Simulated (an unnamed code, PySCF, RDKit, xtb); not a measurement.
**Solving CH6ClInSn, step by step**

Only the formula CH6ClInSn is given. Aim: find the structure of lowest free energy at 298.15 K, then its properties.

Plan: many cheap relaxations first (GFN2-xTB), then density-functional screening, relaxation at B3LYP-D3(BJ)/def2-SVP, vibrations and a final energy. The numbers are computed, not measured.

6 further runs of the same task are left out: 6 set aside as unsound or not needed.

## Step 1: Candidates

A program enumerates the bonding patterns with one Lewis structure each (two rings at most, one unusual centre or charged pair), with their diastereomers. O–O, O–halogen and N–halogen bonds and N–N–N chains are not drawn. That gives 15 candidates.

c019 Cl[CH2][InH2-][SnH2+]; c053 Cl[CH2][InH][SnH3]; c121 Cl[CH2][SnH+][InH3-]; c299 [CH3][SnH2][InH][Cl]; c355 [CH3][In@H-]([Cl])[SnH2+]; c422 Cl[CH2][SnH2][InH2]; c459 [CH3][Sn+]([Cl])[InH3-]; c464 [CH3][InH2-][SnH+][Cl]; c667 [CH3][In]([Cl])[SnH3]; c697 [CH3][InH][SnH2][Cl]; c871 [CH3][Sn@H]([Cl])[InH2]; c900 [CH3][SnH+][InH2-][Cl]; c915 [Cl][SnH2][CH2][InH2]; c937 [Cl][InH][CH2][SnH3]; c945 Cl[C@H]([InH2])[SnH3].

Candidates are built by distance geometry, with a force field where one applies, in up to four conformers (letters a to d). 6 starts with atoms placed at random are added, to find patterns that the rules miss.

## Step 2: Search with GFN2-xTB

All 44 starts are relaxed the same way. One of them, c459a (enumerated, embedded by distance geometry and UFF), in full:

File start.xyz:

```xyz
10
c459a
C     -2.664285     0.381633    -0.159607
Cl     0.963414     1.737003     0.105899
In     0.076173    -1.418457    -2.933295
Sn    -0.650845     0.352815    -0.874690
H     -2.954793    -0.618114     0.227133
H     -2.756100     1.137848     0.693328
H     -3.345522     0.688796    -1.000380
H     -0.885597    -1.036768    -4.445879
H      1.810637    -1.243623    -3.370617
H     -0.266677    -3.123826    -2.515944
```

Command:

```
$ xtb start.xyz --gfn 2 --opt
```

What it wrote, shortened:

```text
* xtb version 6.7.1
[...]
          :  # basis functions                  40          :
[...]
          :  # electrons                        24          :
[...]
          :  Hamiltonian                  GFN2-xTB          :
[...]
          :  net charge                          0          :
          :  unpaired electrons                  0          :
[...]
   *** convergence criteria satisfied after 17 iterations ***
[...]
   *** GEOMETRY OPTIMIZATION CONVERGED AFTER 32 ITERATIONS ***
[...]
   *** convergence criteria satisfied after 3 iterations ***
[...]
         ::                     SUMMARY                     ::
         :::::::::::::::::::::::::::::::::::::::::::::::::::::
         :: total energy             -13.115611313860 Eh    ::
         :: gradient norm              0.000333443637 Eh/a0 ::
         :: HOMO-LUMO gap              3.195121668030 eV    ::
         ::.................................................::
         :: SCC energy               -13.176425667665 Eh    ::
         :: -> isotropic ES            0.006181597922 Eh    ::
         :: -> anisotropic ES         -0.001632441525 Eh    ::
         :: -> anisotropic XC         -0.003330981440 Eh    ::
         :: -> dispersion             -0.007463218975 Eh    ::
         :: repulsion energy           0.060814353806 Eh    ::
         :: add. restraining           0.000000000000 Eh    ::
         :: total charge               0.000000000000 e     ::
         :::::::::::::::::::::::::::::::::::::::::::::::::::::
[...]
        12        2.0000           -0.3948511             -10.7444 (HOMO)
        13                         -0.2774325              -7.5493 (LUMO)
[...]
          | TOTAL ENERGY              -13.115611313860 Eh   |
          | GRADIENT NORM               0.000333443637 Eh/α |
          | HOMO-LUMO GAP               3.195121668030 eV   |
           -------------------------------------------------
[...]
```

## Step 3: Distinct minima at GFN2-xTB

44 of the 44 relaxations converged; 6 ended on a minimum already found. 38 distinct structures remain, the lowest 22 here:

```tsv
label	start	SMILES after	spin	energy (kcal/mol)	note
c464a	drawn	[CH3][InH]1[H][SnH][Cl]1 ‡	singlet	0.0	H-bridged
c101	random	[CH3][SnH].[ClH][In].[H] ‡	singlet	0.5	loosely bound
c697a	drawn	[CH3][InH]1[H][SnH][Cl]1 ‡	singlet	0.6	H-bridged
c962	random	[CH3][Sn]1[Cl][InH3]1 ‡	singlet	2.0	
c145	random	[CH3][SnH2].[ClH][In] ‡	singlet	4.3	loosely bound
c459a	drawn	[CH3][Sn]1[Cl][InH3]1 ‡	singlet	5.4	bonds changed
c697c	drawn	[CH3][InH]1[Cl][SnH2]1 ‡	singlet	8.1	bonds changed
c697d	drawn	[CH3][InH][Cl][SnH2] ‡	singlet	9.5	bonds changed
c697b	drawn	[CH3][InH][Cl][SnH2] ‡	singlet	9.6	bonds changed
c667b	drawn	[CH3][In]([Cl])[SnH3]	singlet	13.7	
c871a	drawn	[CH3][SnH]1[Cl][InH2]1 ‡	singlet	14.8	bonds changed
c355a	drawn	[CH3][InH]([Cl])[SnH2] ‡	singlet	17.6	
c299d	drawn	[CH3][SnH2][InH][Cl]	singlet	17.9	
c299a	drawn	[CH3][SnH2][InH][Cl]	singlet	18.2	
c299b	drawn	[CH3][SnH2][InH][Cl]	singlet	18.8	
c299c	drawn	[CH3][SnH2][InH][Cl]	singlet	18.9	
c900c	drawn	[CH3][SnH][InH2][Cl] ‡	singlet	19.4	
c900b	drawn	[CH3][SnH][InH2][Cl] ‡	singlet	19.5	
c900a	drawn	[CH3][SnH][InH2][Cl] ‡	singlet	21.1	
c025	random	[CH2][SnH2][Cl][In].[H][H] ‡	singlet	38.0	fell apart
c937c	drawn	[Cl][InH][CH2][SnH3]	singlet	46.2	
c121b	drawn	[InH3][Cl]1[CH2][SnH]1 ‡	singlet	46.4	bonds changed
```

‡ marks the bonded skeleton alone, with all bonds drawn single: no Lewis structure was assigned that passes a check against the bond lengths.

## Step 4: Screening with a density functional

A choice of the minima (the low ones first, few conformers of a pattern, up to a cap) and the lowest that fell apart get a single point at r2SCAN-D4/def2-SVP on the tight-binding geometry, and one at HF/STO-3G for comparison. The lowest singlets are also tried as triplets at the same geometry (label ending in t). Within 40 kcal/mol but not screened, among others: c299b, c299c, c900a. The first, c464a:

File input.yaml:

```yaml
crystal:
  periodic: [false, false, false]
  atoms:
    - {symbol: C, position_ang: [-2.286822, -1.158231, -0.716462]}
    - {symbol: Cl, position_ang: [-0.458198, 0.475011, 2.165868]}
    - {symbol: In, position_ang: [-2.547069, -0.638503, 1.400845]}
    - {symbol: Sn, position_ang: [-1.947366, 2.482889, 2.505170]}
    - {symbol: H, position_ang: [-3.230973, -1.453234, -1.170264]}
    - {symbol: H, position_ang: [-1.899760, -0.262964, -1.200710]}
    - {symbol: H, position_ang: [-1.566174, -1.969684, -0.802220]}
    - {symbol: H, position_ang: [-3.101318, -1.349041, 2.849077]}
    - {symbol: H, position_ang: [-3.383933, 1.259240, 1.593729]}
    - {symbol: H, position_ang: [-1.601726, 3.074411, 0.833432]}
basis:
  gaussian:
    orbitals: def2-SVP
hamiltonian:
  xc: r2scan
  dispersion: d4
scf:
  lower_state_search: off
output: {orbitals: {seedname: orbitals}}
```

Command:

```
$ dft run input.yaml --threads 2 --pin off --max-ram 4350MiB --events-out events.jsonl --progress --plain --runs-dir runs
```

What it wrote, shortened:

```text
Warning: RAYON_NUM_THREADS=2 ignored (pool sized by the plan → 2); use --threads N
Functional definition: r2SCAN
  name "r2SCAN"
[...]
1308 factors; their error is unknown
[...]
mean field -24661.39700921 eV, -906.2896239932 hartree, gradient 2.5e-6 eV, S^2 0.000000; 0 other end points of the search recorded, 0 dependent functions left out
reference -24661.39702422 eV, -906.2896245447 hartree; 36, 36 occupied and 78, 78 virtual orbitals, 1308 factors
Total energy: -24661.45920862 eV, -906.2919097795 hartree
Checks for a lower state left out: stability, starts, cluster_reference, orbital_swaps, neighbouring_geometries, increment
```

Run time: 2.4 s. Hardware: 2 threads of Intel Xeon Platinum 8488C (Sapphire Rapids), shared host.

Relative energies in kcal/mol, each column from its lowest structure that stays in one piece:

```tsv
label	SMILES	spin	GFN2-xTB	HF/STO-3G	r2SCAN-D4/def2-SVP
c667b	[CH3][In]([Cl])[SnH3]	singlet	13.7	0.0	0.0
c299d	[CH3][SnH2][InH][Cl]	singlet	17.9	0.3	1.7
c299a	[CH3][SnH2][InH][Cl]	singlet	18.2	0.1	1.7
c697a	[CH3][InH]1[H][SnH][Cl]1 ‡	singlet	0.6	51.8	3.7
c464a	[CH3][InH]1[H][SnH][Cl]1 ‡	singlet	0.0	52.6	4.3
c962	[CH3][Sn]1[Cl][InH3]1 ‡	singlet	2.0	45.9	6.3
c871a	[CH3][SnH]1[Cl][InH2]1 ‡	singlet	14.8	37.0	14.3
c697c	[CH3][InH]1[Cl][SnH2]1 ‡	singlet	8.1	48.6	15.2
c459a	[CH3][Sn]1[Cl][InH3]1 ‡	singlet	5.4	72.4	24.1
c697d	[CH3][InH][Cl][SnH2] ‡	singlet	9.5	71.5	24.7
c697b	[CH3][InH][Cl][SnH2] ‡	singlet	9.6	73.4	25.5
c900c	[CH3][SnH][InH2][Cl] ‡	singlet	19.4	52.4	28.5
c900b	[CH3][SnH][InH2][Cl] ‡	singlet	19.5	52.3	28.6
c355a	[CH3][InH]([Cl])[SnH2] ‡	singlet	17.6	68.9	31.2
c145	[CH3][SnH2].[ClH][In] ‡	singlet	4.3	204.4	41.0
c101	[CH3][SnH].[ClH][In].[H] ‡	singlet	0.5	221.6	41.5
c025	[CH2][SnH2][Cl][In].[H][H] ‡	singlet	38.0	206.7	69.4
c299dt	[CH3][SnH2][InH][Cl]	triplet	–	–	79.9
c667bt	[CH3][In]([Cl])[SnH3]	triplet	–	–	81.6
```

‡ marks the bonded skeleton alone, with all bonds drawn single: no Lewis structure was assigned that passes a check against the bond lengths.

Measured from c667b, GFN2-xTB misplaces c101 by 55 kcal/mol against r2SCAN-D4/def2-SVP, so minima dropped on its energies alone could hide the lowest isomer.

## Step 5: A second chance for lost patterns

Some ordinary bonding patterns rearranged or fell apart under GFN2-xTB. Their starts are relaxed at r2SCAN-D4/def2-SVP instead (label ending in r). The first, c871ar:

File input.yaml:

```yaml
crystal:
  periodic: [false, false, false]
  atoms:
    - {symbol: C, position_ang: [-2.536969, 0.199530, -0.518793]}
    - {symbol: Cl, position_ang: [1.112910, 0.444741, 0.227495]}
    - {symbol: In, position_ang: [0.329256, -0.933275, -3.390864]}
    - {symbol: Sn, position_ang: [-0.654021, -0.852726, -0.687034]}
    - {symbol: H, position_ang: [-2.443534, 1.187990, -0.955412]}
    - {symbol: H, position_ang: [-2.905511, 0.268153, 0.540028]}
    - {symbol: H, position_ang: [-3.292745, -0.340388, -1.111438]}
    - {symbol: H, position_ang: [-0.696595, -2.425774, 0.065896]}
    - {symbol: H, position_ang: [1.581935, 0.201418, -4.278049]}
    - {symbol: H, position_ang: [-1.156844, -0.929782, -4.179396]}
basis:
  gaussian: {orbitals: def2-SVP}
hamiltonian: {xc: {name: r2SCAN}, dispersion: d4}
scf: {lower_state_search: "off"}
relax: {f_tol: 0.01}
output: {orbitals: {seedname: orbitals}}
```

Command:

```
$ dft run input.yaml --threads 2 --pin off --max-ram 4350MiB --events-out events.jsonl --progress --plain --runs-dir runs
```

What it wrote, shortened:

```text
Warning: RAYON_NUM_THREADS=2 ignored (pool sized by the plan → 2); use --threads N
[...]
[... 2 set-up lines as earlier in the session ...]
[...]
1308 factors; their error is unknown
[...]
mean field -24660.46015660 eV, -906.2551952949 hartree, gradient 5.7e-6 eV, S^2 0.000000; 0 other end points of the search recorded, 0 dependent functions left out
[...]
reference -24660.46017255 eV, -906.2551958810 hartree; 36, 36 occupied and 78, 78 virtual orbitals, 1308 factors
[...]
Atom 6 at    -3.394801    -0.349978    -0.818015 Å, force    -0.000606    -0.000364    -0.000487 eV/Å
Atom 7 at    -0.643588    -2.287890    -0.131765 Å, force     0.001003     0.000674    -0.000426 eV/Å
Atom 8 at     1.753516    -0.209065    -3.950809 Å, force    -0.001549    -0.001021     0.000965 eV/Å
Atom 9 at    -0.985425    -1.129279    -4.814423 Å, force     0.000635     0.001301     0.000688 eV/Å
Dipole moment:    -0.458896    -0.215954    -0.443785 e Å
Checks for a lower state left out: stability, starts, cluster_reference, orbital_swaps, neighbouring_geometries, increment
```

It took 53 s on 2 threads of Intel Xeon Platinum 8488C (Sapphire Rapids), shared host.

Energies at r2SCAN-D4/def2-SVP after that relaxation, from the lowest structure of the screen (which was not relaxed at this level):

```tsv
label	SMILES	spin	energy (kcal/mol)
c871ar	[CH3][Sn@H]([Cl])[InH2]	singlet	7.8
```

(Continued in part 2 of 3.)
